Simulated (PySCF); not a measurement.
# RbLi (SMILES [Li][Rb]): M06-L/def2-TZVPP (core potential)

What is the energy change on altering one bond length of RbLi at M06-L/def2-TZVPP (core potential)? 

The results are computed with PySCF 2.14.0.

2 further runs of the same task are left out: 2 set aside as unsound or not needed.

**1. The structure to begin with**

RbLi has 2 atoms, charge 0, and is taken as a singlet. SMILES: `[Li][Rb]`. The shape comes from GFN2-xTB, which is rough for such elements, and wasn't checked as a minimum.

Bond lengths: Li1–Rb2 3.150 Å.

**2. The energy at M06-L/def2-TZVPP (core potential)**

run.py

```python
from pyscf import gto, dft

mol = gto.M(
    atom='Li 0.000000 0.000000 0.000000; Rb 0.000000 0.000000 3.150370',
    ecp={'Rb': 'def2-svp'},
    max_memory=1860,
    basis='def2-tzvpp',
    verbose=4,
)

ks = dft.RKS(mol, xc='m06-l')
ks.grids.level = 5
ks.conv_tol = 1e-10
ks.kernel()
if not ks.converged:
    ks = ks.newton().run(ks.mo_coeff, ks.mo_occ)

etot = ks.e_tot
print(f'total energy: {etot:.8f} hartree')
```

The run is started by

```sh
OMP_NUM_THREADS=1 python run.py
```

Log:

```text
PySCF version 2.14.0

[INPUT] num. atoms = 2
[INPUT] num. electrons = 12
[INPUT] charge = 0
[INPUT] spin (= nelec alpha-beta = 2S) = 0
[INPUT] symmetry False subgroup None
[INPUT] Mole.unit = angstrom
[INPUT] Symbol           X                Y                Z      unit          X                Y                Z       unit  Magmom
[INPUT]  1 Li     0.000000000000   0.000000000000   0.000000000000 AA    0.000000000000   0.000000000000   0.000000000000 Bohr   0.0
[INPUT]  2 Rb     0.000000000000   0.000000000000   3.150370000000 AA    0.000000000000   0.000000000000   5.953336491046 Bohr   0.0

nuclear repulsion = 4.53527195054549
number of shells = 23
number of NR pGTOs = 75
number of NR cGTOs = 59
basis = def2-tzvpp
ecp = {'Rb': 'def2-svp'}

[... 61 lines left out ...]
converged SCF energy = -31.5855671575049
total energy: -31.58556716 hartree
```

Run time: 15 s. Hardware: 1 thread of Intel Xeon at 2.50GHz (Skylake/Cascade Lake), shared host; peak memory 0.31 GiB.

**3. The distorted shape at the same level**

job.py

```python
from pyscf import gto, dft

mol = gto.M(
    atom=[
    ('Li', (0.000000, 0.000000, -0.472530)),
    ('Rb', (0.000000, 0.000000, 3.150370)),
],
    ecp={'Rb': 'def2-svp'},
    max_memory=1860,
    verbose=3,
    basis='def2-tzvpp',
)

calc0 = dft.RKS(mol)
calc0.xc = 'm06-l'
calc0.grids.level = 5
calc0.conv_tol = 1e-10
calc0.kernel()
if not calc0.converged:
    calc0 = calc0.newton().run(calc0.mo_coeff, calc0.mo_occ)

etot = calc0.e_tot
print('E = %.10f Eh' % etot)
```

The run is started by

```sh
OMP_NUM_THREADS=1 python job.py
```

Log:

```text
converged SCF energy = -31.5900364295636
E = -31.5900364296 Eh
```

Run time: 14 s. Hardware: 1 thread of Intel Xeon at 2.50GHz (Skylake/Cascade Lake), shared host; peak memory 0.31 GiB.

**4. Summary of results**

At M06-L/def2-TZVPP (core potential):

| quantity | value |
| --- | --- |
| first shape: total energy | -31.58557 Eh |
| first shape: dipole moment | 6.30 D |
| first shape: HOMO energy | -2.48 eV |
| first shape: LUMO energy | -0.71 eV |
| first shape: HOMO–LUMO gap | 1.77 eV |
| distorted shape: total energy | -31.59004 Eh |
| distorted shape: dipole moment | 7.25 D |
| distorted shape: HOMO energy | -2.36 eV |
| distorted shape: LUMO energy | -0.79 eV |
| distorted shape: HOMO–LUMO gap | 1.57 eV |
| energy change with the Li1–Rb2 bond stretched from 3.150 to 3.623 Å | -0.122 eV |

With the Li1–Rb2 bond stretched from 3.150 to 3.623 Å the energy falls by 0.12 eV (2.8 kcal/mol). The first shape isn't relaxed at this level, so the change isn't measured from a minimum.
